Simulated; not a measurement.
# Sn3As: what a guessed cell relaxes into

Aim: relax a trial structure of Sn3As and see where it ends.

Program: an electronic-structure code. Level of theory: DFT PBE, scalar-relativistic, plane waves, PAW. These are calculated values, not measurements.

2 further runs of the same task are left out: 1 that didn't finish, 1 set aside as unsound or not needed.

### 1 The structure to begin with

It takes space group P4/mmm (No. 123, tetragonal). Conventional cell: a = 4.464 Å, b = 4.464 Å, c = 4.488 Å, α = 90.00°, β = 90.00°, γ = 90.00°. Around Sn (site symmetry mmm) lie 8 Sn at 3.16 to 3.17 Å and 4 As at 3.17 Å. Sn (site symmetry 4/mmm) has 4 As at 3.16 Å and 8 Sn at 3.17 Å in its first shell of neighbours. Around As (site symmetry 4/mmm) lie 12 Sn at 3.16 to 3.17 Å.

Coordinates:

```xyz
4
Lattice="4.4641 0.0000 0.0000 0.0000 4.4641 0.0000 0.0000 0.0000 4.4880" Properties=species:S:1:pos:R:3 pbc="T T T"
Sn    0.0000    2.2320    2.2440
Sn    2.2320    0.0000    2.2440
Sn    2.2320    2.2320    0.0000
As    0.0000    0.0000    0.0000
```

A structure generator made this guess: species swapped into a database cell of CdAu3 (P4/mmm, No. 123), with As on the Cd sites and Sn on the Au sites. Its size is a rough estimate.

### 2 The guess as it stands, on a coarse mesh

input.yaml reads:

```yaml
crystal:
  lattice:
    - [4.46408559, 0.0, 0.0]
    - [0.0, 4.46408559, 0.0]
    - [0.0, 0.0, 4.48797495]
  atoms:
    - { symbol: Sn, position: [0.0, 0.5, 0.5] }
    - { symbol: Sn, position: [0.5, 0.0, 0.5] }
    - { symbol: Sn, position: [0.5, 0.5, 0.0] }
    - { symbol: As, position: [0.0, 0.0, 0.0] }
basis:
  ecutwfc: 420
kpoints:
  mp_grid: { grid: [4, 4, 4] }
hamiltonian:
  xc: pbe
scf:
  occupations: { method: gaussian, width: 0.1 }
  lower_state_search: "off"
output:
  forces: true
  stress: true
  eigenvalues: true
```

Run with:

```console
dft run input.yaml --threads 1 --pin off --max-ram 2560MiB --backend cpu --events-out ev --progress --plain --runs-dir out
```

What it wrote (excerpt; [...] marks lines left out):

```text
Warning: RAYON_NUM_THREADS=1 ignored (pool sized by the plan → 1); use --threads N
[...]
Pseudopotentials: kind: paw
Pseudopotential: Sn, paw, valence charge 14, recommended cutoff 420 eV (normal), Sn.paw
Pseudopotential: As, paw, valence charge 15, recommended cutoff 420 eV (normal), As.paw
Functional definition: PBE
[...]
Crystal: 4 atoms, lattice volume = 89.437 Å³
Basis set: ecut = 420 eV, 1759 PW (Γ), exchange–correlation on 60×60×60 points (8 copies of the dense FFT grid, shifted against one another)
Bands: 35, of which v1, the nominal top of the filled ones, is band 29 counted from 1 (28 counted from 0)
Symmetry: 16 space group operations
Space group: P4/mmm (ITA 123), of the structure as read, at distance tolerance 4.5e-5 Å
k-points: 18 of 64
[...]
SCF iter   1: F=—  HF=-22927.824670 eV  |F-HF|=—  |Δ(HF+E_count)|=         —  Δρ=2.33e-3  dr2=1.05e-2  ethr=1.77e-3  ⟨swp⟩=7.6  Hψ=2761  notcnv=0
[...]
SCF iter   8: F=-22927.819070 eV  HF=-22927.819070 eV  |F-HF|=8.95e-10  |Δ(HF+E_count)|=   1.57e-8  Δρ=1.72e-6  dr2=2.20e-9  ethr=1.75e-10  ⟨swp⟩=8.1  Hψ=2484  notcnv=0
[...]
SCF converged after 8 iterations
Free energy (F): -22927.819070 eV
[...]
E sigma→0 (E₀):  -22927.811624 eV
Entropy (-TS):   -0.014892 eV (-3.723 meV/atom)
Fermi energy:    13.067258 eV
[...]
--- Forces (eV/Å), atoms counted from 1 ---
  atom   1  Sn     0.00000000    -0.00000000     0.00000000
  atom   2  Sn    -0.00000000     0.00000000     0.00000000
  atom   3  Sn     0.00000000    -0.00000000     0.00000000
  atom   4  As     0.00000000     0.00000000     0.00000000
[...]
--- Stress (GPa, compression-positive) ---
       10.564667       0.000000       0.000000
        0.000000      10.564667       0.000000
        0.000000       0.000000      10.628883
  P = ⅓ Tr σ = 10.5861 GPa (105.861 kbar)
--- Band table (eV; the first three rows and the last of 18) ---
[...]
```

Run time: 4.1 s. Hardware: 1 thread of Intel Xeon Platinum 8259CL at 2.50GHz (Skylake/Cascade Lake), shared host; peak memory 0.41 GiB.

The probe gives pressure 10.6 GPa, largest force 0.00 eV/Å, gap on this mesh none (metal). A cheap, loose relaxation comes first.

### 3 Coarse relaxation

input.yaml, as its differences from that of step 2:

```diff
@@ -23 +23,6 @@
   eigenvalues: true
+relax:
+  adjacent_minimum: "off"
+  f_tol: 0.04
+  max_steps: 70
+  cell: { stress_tol: 0.4 }
```

Run with:

```console
dft run input.yaml --threads 1 --pin off --max-ram 2560MiB --backend cpu --events-out ev --progress --plain --runs-dir out
```

What it wrote:

```text
Warning: RAYON_NUM_THREADS=1 ignored (pool sized by the plan → 1); use --threads N
Engine: dft, x86_64-unknown-linux-gnu
[... 4 set-up lines as earlier in the session ...]
  parameter kappa = 0.804
  parameter beta = 0.06672455060314922
  exchange = pbe_x(kappa = kappa, mu = beta*pi^2/3)
  correlation = pbe_c(beta = beta)
Crystal: 4 atoms, lattice volume = 89.437 Å³
Basis set: ecut = 420 eV, 1759 PW (Γ), exchange–correlation on 60×60×60 points (8 copies of the dense FFT grid, shifted against one another)
Bands: 35, of which v1, the nominal top of the filled ones, is band 29 counted from 1 (28 counted from 0)
[... 2 set-up lines as earlier in the session ...]
k-points: 18 of 64
Non-local potential: Sn, projectors of the file, l = 0: 2, l = 1: 2, l = 2: 2, l = 3: 2
Non-local potential: As, projectors of the file, l = 0: 2, l = 1: 2, l = 2: 3, l = 3: 1
PAW form: soft (Blöchl's): semilocal exchange-correlation on the pseudo side does not see the compensation charge
PAW one-centre angular grid: Sn, 590 points (default); XC on 64 Gauss nodes
PAW one-centre angular grid: As, 590 points (default); XC on 64 Gauss nodes
Initial density: superposition of atomic densities (neutral atoms: chi_scale 0, normalization atom), corrected by the library's trained network
Initial wavefunctions: pseudopotential atomic-orbital guess
Functional: x = pbe(κ = 0.804, μ = 0.2195149727645171), c = pbe(β = 0.06672455060314922)
SCF iter   1: F=—  HF=-22927.824670 eV  |F-HF|=—  |Δ(HF+E_count)|=         —  Δρ=2.33e-3  dr2=1.05e-2  ethr=1.77e-3  ⟨swp⟩=7.6  Hψ=2761  notcnv=0
preconditioner: auto → Kerker (q_TF=auto, 2.531 Å⁻¹)  [metal: Δε(μ)=0.072 eV  Ē_g=18.759 eV  σ=0.100 eV  W_gap=0.36  n_scr=26 (ndim 8)  ℏωp=26.9 eV  f_vac=0.000  D(μ)=2.84/eV (n_scr^D=18)]
SCF iter   2: F=—  HF=-22927.820658 eV  |F-HF|=—  |Δ(HF+E_count)|=   4.01e-3  Δρ=1.58e-3  dr2=5.16e-3  ethr=1.84e-5  ⟨swp⟩=2.3  Hψ=1104  notcnv=0
SCF iter   3: F=—  HF=-22927.819347 eV  |F-HF|=—  |Δ(HF+E_count)|=   1.31e-3  Δρ=6.58e-4  dr2=6.42e-4  ethr=9.05e-6  ⟨swp⟩=2.0  Hψ=746  notcnv=0
SCF iter   4: F=—  HF=-22927.819074 eV  |F-HF|=—  |Δ(HF+E_count)|=   2.73e-4  Δρ=3.35e-4  dr2=8.07e-5  ethr=1.13e-6  ⟨swp⟩=3.0  Hψ=1127  notcnv=0
SCF iter   5: F=—  HF=-22927.819074 eV  |F-HF|=—  |Δ(HF+E_count)|=   7.27e-8  Δρ=8.60e-5  dr2=5.47e-6  ethr=1.42e-7  ⟨swp⟩=2.0  Hψ=1037  notcnv=0
SCF iter   6: F=—  HF=-22927.819071 eV  |F-HF|=—  |Δ(HF+E_count)|=   3.12e-6  Δρ=6.14e-5  dr2=1.93e-6  ethr=9.60e-9  ⟨swp⟩=2.0  Hψ=1107  notcnv=0
SCF iter   7: F=—  HF=-22927.819070 eV  |F-HF|=—  |Δ(HF+E_count)|=   1.23e-6  Δρ=1.48e-5  dr2=1.11e-7  ethr=3.38e-9  ⟨swp⟩=2.0  Hψ=1125  notcnv=0
SCF iter   8: F=-22927.819070 eV  HF=-22927.819070 eV  |F-HF|=9.06e-10  |Δ(HF+E_count)|=   1.58e-8  Δρ=1.72e-6  dr2=2.20e-9  ethr=1.75e-10  ⟨swp⟩=8.1  Hψ=2486  notcnv=0
SCF 1 converged in 8 iterations: F = -22927.819070 eV  dr2 = 2.20e-9
relax step   1: F+E_penalty+E_count = -22927.81906954 eV  Δ(F+E_penalty+E_count) = +0.000e0 eV  max|allowed force component| = 3.195e-29 eV/Å  Δτ_max = 0.0000 Å  P = +10.586 GPa  Ω = 89.437 Å³  (8 SCF iters, dr2 threshold 1.00e-7 eV, accepted)
Crystal: 4 atoms, lattice volume = 103.095 Å³
Basis set: ecut = 420 eV, 2007 PW (Γ), exchange–correlation on 60×60×60 points (8 copies of the dense FFT grid, shifted against one another)
Initial density: handed on by an earlier stage of this run
Initial wavefunctions: those handed on with the density
iter 1 solved again at ethr=3.51e-5 eV; its pass at ethr=3.10e-3 eV (dr2=2.00e-2 eV) is discarded
SCF iter   1: F=—  HF=-22928.194903 eV  |F-HF|=—  |Δ(HF+E_count)|=         —  Δρ=2.45e-3  dr2=1.96e-2  ethr=3.51e-5  ⟨swp⟩=2.0  Hψ=3964  notcnv=0
preconditioner: auto → Resta (q_TF=auto, 2.472 Å⁻¹)  ε∞=2.9  [insulator: Δε(μ)=0.115 eV  Ē_g=18.235 eV  σ=0.100 eV  W_gap=0.58  n_scr=26 (ndim 8)  ℏωp=25.1 eV  f_vac=0.000  D(μ)=2.90/eV (n_scr^D=18)  ε∞_Penn≈2.9]
SCF iter   2: F=—  HF=-22928.191895 eV  |F-HF|=—  |Δ(HF+E_count)|=   3.01e-3  Δρ=1.30e-3  dr2=5.04e-3  ethr=3.44e-5  ⟨swp⟩=1.3  Hψ=641  notcnv=0
SCF iter   3: F=—  HF=-22928.191137 eV  |F-HF|=—  |Δ(HF+E_count)|=   7.57e-4  Δρ=1.87e-4  dr2=4.08e-5  ethr=8.84e-6  ⟨swp⟩=2.0  Hψ=758  notcnv=0
SCF iter   4: F=—  HF=-22928.191154 eV  |F-HF|=—  |Δ(HF+E_count)|=   1.66e-5  Δρ=5.15e-5  dr2=2.88e-6  ethr=7.16e-8  ⟨swp⟩=2.0  Hψ=1149  notcnv=0
SCF iter   5: F=—  HF=-22928.191145 eV  |F-HF|=—  |Δ(HF+E_count)|=   8.62e-6  Δρ=2.69e-5  dr2=1.07e-6  ethr=5.06e-9  ⟨swp⟩=2.8  Hψ=1190  notcnv=0
SCF iter   6: F=-22928.191145 eV  HF=-22928.191145 eV  |F-HF|=1.33e-8  |Δ(HF+E_count)|=   1.06e-7  Δρ=4.99e-6  dr2=2.94e-8  ethr=7.02e-10  ⟨swp⟩=6.1  Hψ=2718  notcnv=0
SCF 2 converged in 6 iterations: F = -22928.191145 eV  dr2 = 2.94e-8
relax step   2: F+E_penalty+E_count = -22928.19114529 eV  Δ(F+E_penalty+E_count) = -3.721e-1 eV  max|allowed force component| = 6.188e-29 eV/Å  Δτ_max = 0.0000 Å  P = -0.390 GPa  Ω = 103.095 Å³  energy of the carried Pulay correction = -3.872e-3 eV  (6 SCF iters, dr2 threshold 4.00e-7 eV, accepted)
Basis set: ecut = 420 eV, 2007 PW (Γ), exchange–correlation on 64×64×64 points (8 copies of the dense FFT grid, shifted against one another)
Initial wavefunctions: pseudopotential atomic-orbital guess (no wavefunctions were taken with the density)
iter 1 solved again at ethr=3.23e-7 eV; its pass at ethr=3.10e-3 eV (dr2=1.84e-4 eV) is discarded
SCF iter   1: F=—  HF=-22928.194535 eV  |F-HF|=—  |Δ(HF+E_count)|=         —  Δρ=1.39e-4  dr2=2.82e-6  ethr=3.23e-7  ⟨swp⟩=2.8  Hψ=4006  notcnv=0
preconditioner: auto → Resta (q_TF=auto, 2.472 Å⁻¹)  ε∞=2.9  [insulator: Δε(μ)=0.122 eV  Ē_g=18.236 eV  σ=0.100 eV  W_gap=0.59  n_scr=26 (ndim 8)  ℏωp=25.1 eV  f_vac=0.000  D(μ)=2.81/eV (n_scr^D=18)  ε∞_Penn≈2.9]
SCF iter   2: F=—  HF=-22928.194570 eV  |F-HF|=—  |Δ(HF+E_count)|=   3.48e-5  Δρ=6.89e-5  dr2=7.48e-7  ethr=4.95e-9  ⟨swp⟩=2.0  Hψ=1151  notcnv=0
SCF iter   3: F=—  HF=-22928.194575 eV  |F-HF|=—  |Δ(HF+E_count)|=   5.17e-6  Δρ=1.98e-5  dr2=9.01e-8  ethr=1.31e-9  ⟨swp⟩=3.0  Hψ=1106  notcnv=0
SCF iter   4: F=—  HF=-22928.194575 eV  |F-HF|=—  |Δ(HF+E_count)|=   3.84e-7  Δρ=1.65e-6  dr2=1.12e-9  ethr=1.58e-10  ⟨swp⟩=2.0  Hψ=1148  notcnv=0
iter 5 did not close the SCF: its close was put off for the readings that it lacked (scf_convergence_deferred on its scf_iter line)
SCF iter   5: F=-22928.194575 eV  HF=-22928.194575 eV  |F-HF|=4.18e-10  |Δ(HF+E_count)|=   1.84e-9  Δρ=6.38e-7  dr2=1.81e-10  ethr=1.96e-12  ⟨swp⟩=2.0  Hψ=1151  notcnv=0
SCF iter   6: F=-22928.194575 eV  HF=-22928.194575 eV  |F-HF|=3.64e-12  |Δ(HF+E_count)|=  4.58e-10  Δρ=5.68e-8  dr2=2.69e-12  ethr=1.00e-12  ⟨swp⟩=2.5  Hψ=1921  notcnv=0
SCF 3 converged in 6 iterations: F = -22928.194575 eV  dr2 = 2.69e-12
relax step   3: F+E_penalty+E_count = -22928.19457537 eV  Δ(F+E_penalty+E_count) = -3.430e-3 eV  max|allowed force component| = 3.663e-29 eV/Å  Δτ_max = 0.0000 Å  P = -0.397 GPa  Ω = 103.095 Å³  stress off target by 4.06e-1 GPa  SCF on the basis re-selected at this cell (its energy is not comparable with the rows above)  (6 SCF iters)
basis re-selected at this cell: Δ(F+E_penalty+E_count) = -3.430e-3 eV, ΔP = -0.007 GPa vs the last step (what re-selecting the basis moved, of the pressure what is left beyond the Pulay correction that the steps carried, after the strain that the cell walked since its last selection, with what the two solves' SCF thresholds leave and, on support functions, any second-order correction that the steps lacked; it is no measure of the basis error at this ecutwfc). The dense FFT grid was sized anew with the basis: this SCF ran on 32×32×32 points, the steps before it on 30×30×30, so part of this shift can come from that change (see relax.cell in the input reference). This SCF's stress stands 4.06e-1 GPa from its target on what of the cell is left free (relax.cell.stress_tol is 4.00e-1 GPa) and its largest allowed force component is 3.66e-29 eV/Å (relax.f_tol is 4.00e-2 eV/Å): not within both, so this SCF does not close the relaxation
Crystal: 4 atoms, lattice volume = 102.529 Å³
Basis set: ecut = 420 eV, 1999 PW (Γ), exchange–correlation on 64×64×64 points (8 copies of the dense FFT grid, shifted against one another)
iter 1 solved again at ethr=9.08e-8 eV; its pass at ethr=3.10e-3 eV (dr2=5.18e-5 eV) is discarded
SCF iter   1: F=—  HF=-22928.195540 eV  |F-HF|=—  |Δ(HF+E_count)|=         —  Δρ=1.04e-4  dr2=3.96e-5  ethr=9.08e-8  ⟨swp⟩=3.0  Hψ=3132  notcnv=0
preconditioner: auto → Resta (q_TF=auto, 2.474 Å⁻¹)  ε∞=2.9  [insulator: Δε(μ)=0.120 eV  Ē_g=18.255 eV  σ=0.100 eV  W_gap=0.59  n_scr=26 (ndim 8)  ℏωp=25.1 eV  f_vac=0.000  D(μ)=2.76/eV (n_scr^D=18)  ε∞_Penn≈2.9]
SCF iter   2: F=—  HF=-22928.195552 eV  |F-HF|=—  |Δ(HF+E_count)|=   1.25e-5  Δρ=5.33e-5  dr2=1.00e-5  ethr=6.96e-8  ⟨swp⟩=1.3  Hψ=643  notcnv=0
iter 3 did not close the SCF: its close was put off for the readings that it lacked (scf_convergence_deferred on its scf_iter line)
SCF iter   3: F=-22928.195550 eV  HF=-22928.195550 eV  |F-HF|=2.40e-9  |Δ(HF+E_count)|=   1.88e-6  Δρ=7.21e-6  dr2=5.09e-8  ethr=1.76e-8  ⟨swp⟩=2.0  Hψ=758  notcnv=0
iter 4 did not close the SCF: its close was put off for the readings that it lacked (scf_convergence_deferred on its scf_iter line)
SCF iter   4: F=-22928.195550 eV  HF=-22928.195550 eV  |F-HF|=1.15e-9  |Δ(HF+E_count)|=   1.95e-8  Δρ=2.67e-6  dr2=9.06e-9  ethr=8.93e-11  ⟨swp⟩=2.0  Hψ=1153  notcnv=0
iter 5 did not close the SCF: its close was put off for the readings that it lacked (scf_convergence_deferred on its scf_iter line)
SCF iter   5: F=-22928.195550 eV  HF=-22928.195550 eV  |F-HF|=7.57e-10  |Δ(HF+E_count)|=   2.21e-9  Δρ=8.65e-7  dr2=1.11e-9  ethr=1.59e-11  ⟨swp⟩=2.1  Hψ=1143  notcnv=0
SCF iter   6: F=-22928.195550 eV  HF=-22928.195550 eV  |F-HF|=7.28e-11  |Δ(HF+E_count)|=  1.53e-10  Δρ=1.96e-7  dr2=3.92e-11  ethr=1.94e-12  ⟨swp⟩=1.0  Hψ=1850  notcnv=0
SCF 4 converged in 6 iterations: F = -22928.195550 eV  dr2 = 3.92e-11
relax step   4: F+E_penalty+E_count = -22928.19555050 eV  Δ(F+E_penalty+E_count) = -9.751e-4 eV  max|allowed force component| = 7.849e-29 eV/Å  Δτ_max = 0.0000 Å  P = -0.089 GPa  Ω = 102.529 Å³  energy of the carried Pulay correction = +1.139e-4 eV  (6 SCF iters, dr2 threshold 4.00e-7 eV, accepted)
iter 1 solved again at ethr=3.59e-7 eV; its pass at ethr=3.10e-3 eV (dr2=2.05e-4 eV) is discarded
SCF iter   1: F=—  HF=-22928.195397 eV  |F-HF|=—  |Δ(HF+E_count)|=         —  Δρ=5.39e-6  dr2=5.08e-9  ethr=3.59e-7  ⟨swp⟩=2.9  Hψ=4003  notcnv=0
eigensolver tolerance schedule: the retry pair's looser diagonalisation over-reported the residual by 40256.45 of it (diagonalisation noise at an unbounded share of the residual, at the tolerance the schedule requests for it); recorded, not acted on — ethr = c·dr2/N_el stays at c = 1.0e-1
preconditioner: auto → Resta (q_TF=auto, 2.474 Å⁻¹)  ε∞=2.9  [insulator: Δε(μ)=0.120 eV  Ē_g=18.255 eV  σ=0.100 eV  W_gap=0.58  n_scr=26 (ndim 8)  ℏωp=25.1 eV  f_vac=0.000  D(μ)=2.76/eV (n_scr^D=18)  ε∞_Penn≈2.9]
SCF iter   2: F=—  HF=-22928.195417 eV  |F-HF|=—  |Δ(HF+E_count)|=   2.06e-5  Δρ=3.27e-6  dr2=2.09e-9  ethr=8.92e-12  ⟨swp⟩=3.8  Hψ=1623  notcnv=0
iter 3 did not close the SCF: its close was put off for the readings that it lacked (scf_convergence_deferred on its scf_iter line)
SCF iter   3: F=-22928.195417 eV  HF=-22928.195417 eV  |F-HF|=8.73e-11  |Δ(HF+E_count)|=   4.51e-9  Δρ=7.23e-7  dr2=2.35e-10  ethr=3.67e-12  ⟨swp⟩=2.0  Hψ=1059  notcnv=0
iter 4 did not close the SCF: its close was put off for the readings that it lacked (scf_convergence_deferred on its scf_iter line)
SCF iter   4: F=-22928.195417 eV  HF=-22928.195417 eV  |F-HF|=7.28e-12  |Δ(HF+E_count)|=  1.60e-10  Δρ=1.84e-7  dr2=9.53e-12  ethr=1.00e-12  ⟨swp⟩=3.0  Hψ=1197  notcnv=0
iter 5 did not close the SCF: its close was put off for the readings that it lacked (scf_convergence_deferred on its scf_iter line)
SCF iter   5: F=-22928.195417 eV  HF=-22928.195417 eV  |F-HF|=7.28e-12  |Δ(HF+E_count)|=  1.46e-11  Δρ=3.22e-8  dr2=6.09e-13  ethr=1.00e-12  ⟨swp⟩=1.0  Hψ=630  notcnv=0
iter 6 did not close the SCF: its close was put off for the readings that it lacked (scf_convergence_deferred on its scf_iter line)
SCF iter   6: F=-22928.195417 eV  HF=-22928.195417 eV  |F-HF|=7.28e-12  |Δ(HF+E_count)|=  3.64e-12  Δρ=1.34e-8  dr2=8.73e-14  ethr=1.00e-12  ⟨swp⟩=1.0  Hψ=630  notcnv=0
SCF iter   7: F=-22928.195417 eV  HF=-22928.195417 eV  |F-HF|=7.28e-12  |Δ(HF+E_count)|=  3.64e-12  Δρ=1.90e-9  dr2=3.47e-15  ethr=1.00e-12  ⟨swp⟩=1.2  Hψ=1383  notcnv=0
SCF 5 converged in 7 iterations: F = -22928.195417 eV  dr2 = 3.47e-15
relax step   5: F+E_penalty+E_count = -22928.19541727 eV  Δ(F+E_penalty+E_count) = +1.332e-4 eV  max|allowed force component| = 6.469e-29 eV/Å  Δτ_max = 0.0000 Å  P = -0.090 GPa  Ω = 102.529 Å³  stress off target by 9.97e-2 GPa  SCF on the basis re-selected at this cell (its energy is not comparable with the rows above)  (7 SCF iters)
basis re-selected at this cell: Δ(F+E_penalty+E_count) = +1.332e-4 eV, ΔP = -0.000 GPa vs the last step (what re-selecting the basis moved, of the pressure what is left beyond the Pulay correction that the steps carried, after the strain that the cell walked since its last selection, with what the two solves' SCF thresholds leave and, on support functions, any second-order correction that the steps lacked; it is no measure of the basis error at this ecutwfc). This SCF's stress stands 9.97e-2 GPa from its target on what of the cell is left free (relax.cell.stress_tol is 4.00e-1 GPa) and its largest allowed force component is 6.47e-29 eV/Å (relax.f_tol is 4.00e-2 eV/Å): within both
SCF converged after 7 iterations
Free energy (F): -22928.195417 eV
Harris-Foulkes:  -22928.195417 eV  (|F-HF|=7.28e-12)
Internal energy: -22928.181621 eV  (E = F + TS)
E sigma→0 (E₀):  -22928.188519 eV
Entropy (-TS):   -0.013796 eV (-3.449 meV/atom)
Fermi energy:    10.975749 eV
--- Per-component energies (eV) ---
  E_band       = -468.312544
  E_kinetic    = 658.617645
  E_local      = -4075.003418  (includes V_loc(G=0)·N_el)
  E_nonlocal   = -769.403515
  E_hartree    = 2454.133497
  E_xc         = -1227.736026
  E_vxc        = -367.772205  (∫ρ·V_xc dr)
  E_paw        = -14237.507060  (= ΣΔE_a)
  E_vpaw       = -823.018048  (= ΣTr[D̂ρ^β])
  E_aug_tail   = 0.000007  (compensation charges beyond the density's cutoff)
  E_ewald      = -5731.282751
  E_smearing   = -0.013796  (= −TS)
  E_closure    = 0.000000  (closes the sum)
  Σ components = -22928.195417   (vs F -22928.195417, Δ=0.00e0)
--- Forces (eV/Å), atoms counted from 1 ---
  atom   1  Sn    -0.00000000     0.00000000     0.00000000
  atom   2  Sn     0.00000000     0.00000000     0.00000000
  atom   3  Sn    -0.00000000     0.00000000     0.00000000
  atom   4  As    -0.00000000    -0.00000000    -0.00000000
  max |Σ_I F_I| component: 1.21e-28 eV/Å
--- Stress (GPa, compression-positive) ---
       -0.084425      -0.000000      -0.000000
       -0.000000      -0.084425      -0.000000
       -0.000000      -0.000000      -0.099654
  P = ⅓ Tr σ = -0.0895 GPa (-0.895 kbar)
--- Band table (eV; the first three rows and the last of 18) ---
  k-point 0: bands = ["-24.8284", "-24.8281", "-24.8281", "-24.8280", "-24.8278", "-10.8355", "-10.8335", "-10.8335", "-10.7874", "-10.7861", "-10.7846", "-10.7121", "-10.7069", "-10.7069", "-10.6350", "-10.6200", "-10.6160", "-10.5647", "-10.5647", "-10.5604", "-1.2650", "3.0724", "6.1417", "6.2026", "6.8827", "6.9285", "6.9285", "11.8027", "11.8059", "11.8059", "13.3289", "13.3365", "13.3365", "15.5681", "16.5379"]
  k-point 1: bands = ["-24.8284", "-24.8281", "-24.8281", "-24.8280", "-24.8277", "-10.8299", "-10.7988", "-10.7988", "-10.7829", "-10.7669", "-10.7642", "-10.7177", "-10.7074", "-10.7074", "-10.6523", "-10.6393", "-10.6155", "-10.6037", "-10.6037", "-10.5604", "-0.9129", "2.3530", "4.7051", "6.3965", "7.3877", "7.3877", "9.7064", "10.7594", "10.7594", "10.8951", "11.7945", "13.1864", "13.1864", "16.4624", "16.6585"]
  k-point 2: bands = ["-24.8284", "-24.8281", "-24.8281", "-24.8280", "-24.8276", "-10.8236", "-10.7808", "-10.7388", "-10.7388", "-10.7379", "-10.7282", "-10.7239", "-10.6986", "-10.6986", "-10.6794", "-10.6772", "-10.6772", "-10.6717", "-10.6151", "-10.5604", "-0.3001", "1.2595", "4.4963", "6.6353", "8.4341", "8.4341", "9.1115", "9.1115", "9.9705", "10.7990", "13.4295", "13.6300", "13.9225", "13.9225", "15.1673"]
  k-point 17: bands = ["-24.8284", "-24.8282", "-24.8282", "-24.8278", "-24.8276", "-10.7970", "-10.7861", "-10.7861", "-10.7860", "-10.7621", "-10.7616", "-10.7616", "-10.6925", "-10.6881", "-10.6398", "-10.6387", "-10.6387", "-10.6027", "-10.6013", "-10.6013", "0.6711", "4.0938", "4.0946", "4.0946", "5.9106", "5.9106", "5.9119", "6.0653", "14.3971", "14.4647", "14.4647", "17.0592", "17.1640", "17.3337", "17.3337"]
--- Relaxed structure (3 steps of the walk, 3 accepted, 2 SCFs on fresh bases) ---
  F+E_penalty+E_count = -22928.19541727 eV   max|allowed force component| = 6.469e-29 eV/Å   (the final SCF, on the basis selected at the relaxed cell)
  cell:  # Å, volume = 102.5295 Å³
    - [4.671712614485897, -1.922506640125459e-34, 0.0]
    - [-1.922506640125459e-34, 4.671712614485897, 0.0]
    - [0.0, 0.0, 4.697821424416577]
  atoms:
    - { symbol: Sn, position: [5.25881442167239e-35, 0.49999999999999994, 0.5] }
    - { symbol: Sn, position: [0.49999999999999994, -2.690498039829628e-36, 0.5] }
    - { symbol: Sn, position: [0.49999999999999994, 0.49999999999999994, 0.0] }
    - { symbol: As, position: [-3.9090230879638793e-35, -2.6957644906049318e-36, 0.0] }
```

Wall time 27 s (1 thread of Intel Xeon Platinum 8259CL at 2.50GHz (Skylake/Cascade Lake), shared host); peak memory 0.45 GiB.

The steps of the relaxation:

| step | E - E(step 1) (eV/cell) | largest force component (eV/Å) | pressure (GPa) | volume (Å³) |
| --- | --- | --- | --- | --- |
| 1 | 0.0000 | 0.0000 | 10.59 | 89.44 |
| 2 | -0.3721 | 0.0000 | -0.39 | 103.09 |
| 3 | -0.3755 | 0.0000 | -0.40 | 103.09 |
| 4 | -0.3765 | 0.0000 | -0.09 | 102.53 |
| 5 | -0.3763 | 0.0000 | -0.09 | 102.53 |

Step 1 is the start. Steps 3, 5 each repeat the geometry before them on a plane-wave basis chosen anew, so the energy can jump there without any move.

|  | before | after | change |
| --- | --- | --- | --- |
| a (Å) | 4.464 | 4.672 | +4.7 % |
| b (Å) | 4.464 | 4.672 | +4.7 % |
| c (Å) | 4.488 | 4.698 | +4.7 % |
| volume (Å³/atom) | 22.36 | 25.63 | +14.6 % |
| shortest distance (Å) | 3.157 | 3.303 | +4.7 % |
| space group (0.01 Å) | P4/mmm | P4/mmm | same |

The run keeps the 16 symmetry operations of the start, so it could not have lowered the symmetry.

(Continued in part 2 of 2.)
